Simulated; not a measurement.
# C₁₂H₂: geometry at several levels, part 2 of 2

Wanted for C₁₂H₂: geometry at several levels.

Gaussian bases. The steps go on from the part before.

## (5) Relaxation, LDA/def2-SVP

The input, input.yaml:

```yaml
crystal:
  periodic: [false, false, false]
  atoms:
    - { symbol: C, position_ang: [0.0, 0.0, -7.10254556] }
    - { symbol: C, position_ang: [0.0, 0.0, -5.86623159] }
    - { symbol: C, position_ang: [0.0, 0.0, -4.51409441] }
    - { symbol: C, position_ang: [0.0, 0.0, -3.26225093] }
    - { symbol: C, position_ang: [0.0, 0.0, -1.92436349] }
    - { symbol: C, position_ang: [0.0, 0.0, -0.66743449] }
    - { symbol: C, position_ang: [0.0, 0.0, 0.66743438] }
    - { symbol: C, position_ang: [0.0, 0.0, 1.92436403] }
    - { symbol: C, position_ang: [0.0, 0.0, 3.26225112] }
    - { symbol: C, position_ang: [0.0, 0.0, 4.51409594] }
    - { symbol: C, position_ang: [0.0, 0.0, 5.86623296] }
    - { symbol: C, position_ang: [0.0, 0.0, 7.10254797] }
    - { symbol: H, position_ang: [0.0, 0.0, -8.18415369] }
    - { symbol: H, position_ang: [0.0, 0.0, 8.18415775] }
basis:
  gaussian: { orbitals: def2-SVP }
hamiltonian:
  xc: lda
relax:
  f_tol: 0.004
  max_steps: 150
```

On the command line:

```bash
$ dft run input.yaml --threads 4 --pin off --max-ram 10240MiB --backend cpu --events-out ev --progress --plain --runs-dir out
```

The program printed:

```text
Warning: RAYON_NUM_THREADS=4 ignored (pool sized by the plan → 4); use --threads N
The last accepted step is kept in <dir> (removed where the run ends without a failure and the disk answers)
Engine: dft, x86_64-unknown-linux-gnu
Functional definition: SPW92
  exchange = slater_x
  correlation = pw_c
2012 factors; their error is unknown
mean field evaluation 1: about -12329.6333 eV, gradient 6.7e1 eV
mean field evaluation 2: about -12331.2952 eV, gradient 6.4e1 eV
mean field evaluation 4: about -12343.0399 eV, gradient 8.7e0 eV
mean field evaluation 8: about -12343.2822 eV, gradient 5.8e-1 eV
mean field evaluation 16: about -12343.2201 eV, gradient 3.6e-4 eV
mean field -12343.22011544 eV, -453.6049727073 hartree, gradient 3.6e-5 eV, S^2 0.000000; 0 other end points of the search recorded, 0 dependent functions left out
the calculation of the forces begins
reference -12343.22015268 eV, -453.6049740758 hartree; 37, 37 occupied and 141, 141 virtual orbitals, 2012 factors
relax step   1: F+E_penalty+E_count = -12343.22011544 eV  Δ(F+E_penalty+E_count) = +0.000e0 eV  max|allowed force component| = 5.235e-1 eV/Å  Δτ_max = 0.0000 Å  (34 SCF iters, accepted)
these checks for a lower state are left out or cut short: starts, cluster_reference, orbital_swaps, neighbouring_geometries, increment
2012 factors; their error is unknown
mean field -12343.23501459 eV, -453.6055202411 hartree, gradient 2.6e-5 eV, S^2 0.000000; 0 other end points of the search recorded, 0 dependent functions left out
the calculation of the forces begins
reference -12343.23505176 eV, -453.6055216069 hartree; 37, 37 occupied and 141, 141 virtual orbitals, 2012 factors
relax step   2: F+E_penalty+E_count = -12343.23501459 eV  Δ(F+E_penalty+E_count) = -1.490e-2 eV  max|allowed force component| = 1.336e-1 eV/Å  Δτ_max = 0.0282 Å  (37 SCF iters, accepted)
these checks for a lower state are left out or cut short: starts, cluster_reference, orbital_swaps, neighbouring_geometries, increment
2012 factors; their error is unknown
mean field evaluation 32: about -12343.2357 eV, gradient 2.0e-5 eV
mean field -12343.23569563 eV, -453.6055452689 hartree, gradient 8.2e-6 eV, S^2 0.000000; 0 other end points of the search recorded, 0 dependent functions left out
the calculation of the forces begins
reference -12343.23573279 eV, -453.6055466342 hartree; 37, 37 occupied and 141, 141 virtual orbitals, 2012 factors
relax step   3: F+E_penalty+E_count = -12343.23569563 eV  Δ(F+E_penalty+E_count) = -6.810e-4 eV  max|allowed force component| = 4.399e-2 eV/Å  Δτ_max = 0.0047 Å  (38 SCF iters, accepted)
these checks for a lower state are left out or cut short: starts, cluster_reference, orbital_swaps, neighbouring_geometries, increment
2012 factors; their error is unknown
mean field -12343.23573173 eV, -453.6055465954 hartree, gradient 1.0e-5 eV, S^2 0.000000; 0 other end points of the search recorded, 0 dependent functions left out
the calculation of the forces begins
reference -12343.23576888 eV, -453.6055479606 hartree; 37, 37 occupied and 141, 141 virtual orbitals, 2012 factors
relax step   4: F+E_penalty+E_count = -12343.23573173 eV  Δ(F+E_penalty+E_count) = -3.609e-5 eV  max|allowed force component| = 5.175e-3 eV/Å  Δτ_max = 0.0002 Å  (29 SCF iters, accepted)
these checks for a lower state are left out or cut short: starts, cluster_reference, orbital_swaps, neighbouring_geometries, increment
2012 factors; their error is unknown
mean field -12343.23573216 eV, -453.6055466114 hartree, gradient 9.7e-6 eV, S^2 0.000000; 0 other end points of the search recorded, 0 dependent functions left out
the calculation of the forces begins
reference -12343.23576931 eV, -453.6055479766 hartree; 37, 37 occupied and 141, 141 virtual orbitals, 2012 factors
relax step   5: F+E_penalty+E_count = -12343.23573216 eV  Δ(F+E_penalty+E_count) = -4.346e-7 eV  max|allowed force component| = 9.516e-4 eV/Å  Δτ_max = 0.0001 Å  (25 SCF iters, accepted)
2012 factors; their error is unknown
mean field evaluation 64: about -12343.2357 eV, gradient 1.9e-3 eV
mean field -12343.23573216 eV, -453.6055466114 hartree, gradient 1.0e-5 eV, S^2 0.000000; 1 other end points of the search recorded, 0 dependent functions left out
the calculation of the forces begins
reference -12343.23576931 eV, -453.6055479766 hartree; 37, 37 occupied and 141, 141 virtual orbitals, 2012 factors
Total energy: -12343.23576931 eV, -453.6055479766 hartree
Atom 0 at    -0.000000     0.000000    -7.069948 Å, force     0.000000     0.000000     0.000916 eV/Å
Atom 1 at    -0.000000     0.000000    -5.837054 Å, force    -0.000000    -0.000000    -0.000952 eV/Å
Atom 2 at    -0.000000    -0.000000    -4.494082 Å, force    -0.000000    -0.000000    -0.000445 eV/Å
Atom 3 at     0.000000    -0.000000    -3.245594 Å, force     0.000000     0.000000     0.000163 eV/Å
Atom 4 at     0.000000    -0.000000    -1.916590 Å, force    -0.000000    -0.000000    -0.000047 eV/Å
Atom 5 at     0.000000    -0.000000    -0.663011 Å, force     0.000000    -0.000000     0.000040 eV/Å
Atom 6 at     0.000000    -0.000000     0.663011 Å, force    -0.000000    -0.000000    -0.000040 eV/Å
Atom 7 at     0.000000    -0.000000     1.916590 Å, force     0.000000     0.000000     0.000047 eV/Å
Atom 8 at     0.000000    -0.000000     3.245595 Å, force     0.000000     0.000000    -0.000163 eV/Å
Atom 9 at    -0.000000    -0.000000     4.494084 Å, force    -0.000000    -0.000000     0.000445 eV/Å
Atom 10 at    -0.000000    -0.000000     5.837055 Å, force    -0.000000     0.000000     0.000952 eV/Å
Atom 11 at    -0.000000     0.000000     7.069950 Å, force     0.000000    -0.000000    -0.000916 eV/Å
Atom 12 at    -0.000000     0.000000    -8.155137 Å, force    -0.000000     0.000000     0.000116 eV/Å
Atom 13 at    -0.000000     0.000000     8.155141 Å, force     0.000000     0.000000    -0.000116 eV/Å
Dipole moment:    -0.000000    -0.000000    -0.000000 e Å
```

Run time: 4 s. Hardware: 4 threads of AMD EPYC 9R45 (Zen 5), shared host; peak memory 0.24 GiB.

Step by step:

| step | energy from step 1 (eV) | largest force component (eV/Å) |
| --- | --- | --- |
| 1 | 0.0000 | 0.5235 |
| 2 | -0.0149 | 0.1336 |
| 3 | -0.0156 | 0.0440 |
| 4 | -0.0156 | 0.0052 |
| 5 | -0.0156 | 0.0010 |

Step 1 is the start.

Before: Bond lengths: C1–C2 1.236 Å, C2–C3 1.352 Å, C3–C4 1.252 Å, C4–C5 1.338 Å, C5–C6 1.257 Å, C6–C7 1.335 Å, C7–C8 1.257 Å, C8–C9 1.338 Å, C9–C10 1.252 Å, C10–C11 1.352 Å, C11–C12 1.236 Å, C1–H13 1.082 Å, C12–H14 1.082 Å. Angles: C1–C2–C3 180.0°, C2–C1–H13 180.0°, C2–C3–C4 180.0°, C3–C4–C5 180.0°, C4–C5–C6 180.0°, C5–C6–C7 180.0°, C6–C7–C8 180.0°, C7–C8–C9 180.0°, C8–C9–C10 180.0°, C9–C10–C11 180.0°, C10–C11–C12 180.0°, C11–C12–H14 180.0°.

After: Bond lengths: C1–C2 1.233 Å, C2–C3 1.343 Å, C3–C4 1.248 Å, C4–C5 1.329 Å, C5–C6 1.254 Å, C6–C7 1.326 Å, C7–C8 1.254 Å, C8–C9 1.329 Å, C9–C10 1.248 Å, C10–C11 1.343 Å, C11–C12 1.233 Å, C1–H13 1.085 Å, C12–H14 1.085 Å. Angles: C1–C2–C3 180.0°, C2–C1–H13 180.0°, C2–C3–C4 180.0°, C3–C4–C5 180.0°, C4–C5–C6 180.0°, C5–C6–C7 180.0°, C6–C7–C8 180.0°, C7–C8–C9 180.0°, C8–C9–C10 180.0°, C9–C10–C11 180.0°, C10–C11–C12 180.0°, C11–C12–H14 180.0°.

## (6) Relaxation, PBE-D4/def2-SVP

input.yaml: that of step 5 with these lines changed.

```diff
@@ -20,3 +20,4 @@
 hamiltonian:
-  xc: lda
+  xc: pbe
+  dispersion: d4
 relax:
```

On the command line:

```bash
$ dft run input.yaml --threads 4 --pin off --max-ram 10240MiB --backend cpu --events-out ev --progress --plain --runs-dir out
```

The program printed:

```text
Warning: RAYON_NUM_THREADS=4 ignored (pool sized by the plan → 4); use --threads N
[... 2 set-up lines as earlier in the session ...]
Functional definition: PBE
  parameter kappa = 0.804
  parameter beta = 0.06672455060314922
  exchange = pbe_x(kappa = kappa, mu = beta*pi^2/3)
  correlation = pbe_c(beta = beta)
2012 factors; their error is unknown
mean field evaluation 1: about -12429.3937 eV, gradient 6.4e1 eV
mean field evaluation 2: about -12431.5409 eV, gradient 6.0e1 eV
mean field evaluation 4: about -12441.9223 eV, gradient 8.1e0 eV
mean field evaluation 8: about -12442.1327 eV, gradient 5.5e-1 eV
mean field evaluation 16: about -12442.0693 eV, gradient 3.4e-4 eV
mean field -12442.06930165 eV, -457.2376132981 hartree, gradient 3.3e-5 eV, S^2 0.000000; 0 other end points of the search recorded, 0 dependent functions left out
the calculation of the forces begins
reference -12442.06934125 eV, -457.2376147535 hartree; 37, 37 occupied and 141, 141 virtual orbitals, 2012 factors
relax step   1: F+E_penalty+E_count = -12442.41014512 eV  Δ(F+E_penalty+E_count) = +0.000e0 eV  max|allowed force component| = 2.487e-2 eV/Å  Δτ_max = 0.0000 Å  (35 SCF iters, accepted)
these checks for a lower state are left out or cut short: starts, cluster_reference, orbital_swaps, neighbouring_geometries, increment
2012 factors; their error is unknown
mean field -12442.06928931 eV, -457.2376128448 hartree, gradient 2.5e-5 eV, S^2 0.000000; 0 other end points of the search recorded, 0 dependent functions left out
the calculation of the forces begins
reference -12442.06932891 eV, -457.2376143001 hartree; 37, 37 occupied and 141, 141 virtual orbitals, 2012 factors
relax step   2: F+E_penalty+E_count = -12442.41016121 eV  Δ(F+E_penalty+E_count) = -1.609e-5 eV  max|allowed force component| = 1.182e-2 eV/Å  Δτ_max = 0.0007 Å  (25 SCF iters, accepted)
these checks for a lower state are left out or cut short: starts, cluster_reference, orbital_swaps, neighbouring_geometries, increment
2012 factors; their error is unknown
mean field -12442.06928316 eV, -457.2376126187 hartree, gradient 2.0e-5 eV, S^2 0.000000; 0 other end points of the search recorded, 0 dependent functions left out
the calculation of the forces begins
reference -12442.06932276 eV, -457.2376140739 hartree; 37, 37 occupied and 141, 141 virtual orbitals, 2012 factors
relax step   3: F+E_penalty+E_count = -12442.41016407 eV  Δ(F+E_penalty+E_count) = -2.859e-6 eV  max|allowed force component| = 1.919e-3 eV/Å  Δτ_max = 0.0002 Å  (25 SCF iters, accepted)
2012 factors; their error is unknown
mean field evaluation 32: about -12442.0693 eV, gradient 2.0e-5 eV
mean field -12442.06928316 eV, -457.2376126187 hartree, gradient 2.0e-5 eV, S^2 0.000000; 1 other end points of the search recorded, 0 dependent functions left out
the calculation of the forces begins
reference -12442.06932276 eV, -457.2376140739 hartree; 37, 37 occupied and 141, 141 virtual orbitals, 2012 factors
Total energy: -12442.41020367 eV, -457.2501412163 hartree
Atom 0 at     0.000000     0.000000    -7.101847 Å, force    -0.000000     0.000000     0.001919 eV/Å
Atom 1 at     0.000000    -0.000000    -5.865549 Å, force     0.000000    -0.000000    -0.001018 eV/Å
Atom 2 at    -0.000000    -0.000000    -4.513682 Å, force    -0.000000    -0.000000     0.000180 eV/Å
Atom 3 at    -0.000000    -0.000000    -3.261751 Å, force     0.000000     0.000000    -0.000311 eV/Å
Atom 4 at    -0.000000     0.000000    -1.924270 Å, force    -0.000000    -0.000000     0.000399 eV/Å
Atom 5 at    -0.000000     0.000000    -0.667202 Å, force     0.000000    -0.000000    -0.000425 eV/Å
Atom 6 at    -0.000000     0.000000     0.667202 Å, force    -0.000000     0.000000     0.000425 eV/Å
Atom 7 at    -0.000000     0.000000     1.924271 Å, force    -0.000000    -0.000000    -0.000399 eV/Å
Atom 8 at    -0.000000    -0.000000     3.261751 Å, force     0.000000     0.000000     0.000311 eV/Å
Atom 9 at    -0.000000    -0.000000     4.513684 Å, force    -0.000000    -0.000000    -0.000180 eV/Å
Atom 10 at     0.000000    -0.000000     5.865551 Å, force    -0.000000     0.000000     0.001018 eV/Å
Atom 11 at     0.000000    -0.000000     7.101849 Å, force    -0.000000    -0.000000    -0.001919 eV/Å
Atom 12 at     0.000000     0.000000    -8.183190 Å, force    -0.000000    -0.000000    -0.000646 eV/Å
Atom 13 at     0.000000     0.000000     8.183194 Å, force     0.000000     0.000000     0.000646 eV/Å
Dipole moment:    -0.000000     0.000000     0.000000 e Å
```

Run time: 3.5 s. Hardware: 4 threads of AMD EPYC 9R45 (Zen 5), shared host; peak memory 0.24 GiB.

The steps of the relaxation:

| step | E - E(step 1) (eV) | largest force component (eV/Å) |
| --- | --- | --- |
| 1 | 0.0000 | 0.0249 |
| 2 | 0.0000 | 0.0118 |
| 3 | 0.0000 | 0.0019 |

Step 1 is the start.

Before: Bond lengths: C1–C2 1.236 Å, C2–C3 1.352 Å, C3–C4 1.252 Å, C4–C5 1.338 Å, C5–C6 1.257 Å, C6–C7 1.335 Å, C7–C8 1.257 Å, C8–C9 1.338 Å, C9–C10 1.252 Å, C10–C11 1.352 Å, C11–C12 1.236 Å, C1–H13 1.082 Å, C12–H14 1.082 Å. Angles: C1–C2–C3 180.0°, C2–C1–H13 180.0°, C2–C3–C4 180.0°, C3–C4–C5 180.0°, C4–C5–C6 180.0°, C5–C6–C7 180.0°, C6–C7–C8 180.0°, C7–C8–C9 180.0°, C8–C9–C10 180.0°, C9–C10–C11 180.0°, C10–C11–C12 180.0°, C11–C12–H14 180.0°.

After: Bond lengths: C1–C2 1.236 Å, C2–C3 1.352 Å, C3–C4 1.252 Å, C4–C5 1.337 Å, C5–C6 1.257 Å, C6–C7 1.334 Å, C7–C8 1.257 Å, C8–C9 1.337 Å, C9–C10 1.252 Å, C10–C11 1.352 Å, C11–C12 1.236 Å, C1–H13 1.081 Å, C12–H14 1.081 Å. Angles: C1–C2–C3 180.0°, C2–C1–H13 180.0°, C2–C3–C4 180.0°, C3–C4–C5 180.0°, C4–C5–C6 180.0°, C5–C6–C7 180.0°, C6–C7–C8 180.0°, C7–C8–C9 180.0°, C8–C9–C10 180.0°, C9–C10–C11 180.0°, C10–C11–C12 180.0°, C11–C12–H14 180.0°.

## (7) The levels compared

| level | C1–C2 (Å) | C2–C3 (Å) | C3–C4 (Å) | rotational constants (MHz) | dipole (D) | CPU time |
| --- | --- | --- | --- | --- | --- | --- |
| HF/STO-3G | 1.1759 | 1.4025 | 1.1830 | 169.58 | 0.00 | 10 s |
| HF/6-31G* | 1.1881 | 1.3837 | 1.1924 | 170.68 | 0.00 | 1.7 min |
| LDA/def2-SVP | 1.2329 | 1.3430 | 1.2485 | 169.16 | 0.00 | 14 s |
| PBE-D4/def2-SVP | 1.2363 | 1.3519 | 1.2519 | 167.62 | 0.00 | 13 s |

Constants are for the commonest isotopes at the equilibrium geometry; times are CPU times of the relaxations.

## (8) What came out

This closing draws on all 2 parts.

| quantity | value |
| --- | --- |
| C1–C2 at PBE-D4/def2-SVP | 1.236 Å |
| C2–C3 at PBE-D4/def2-SVP | 1.352 Å |
| C3–C4 at PBE-D4/def2-SVP | 1.252 Å |

What this shows: The C1–C2 distance spreads over 0.060 Å, from HF/STO-3G (shortest) to PBE-D4/def2-SVP.
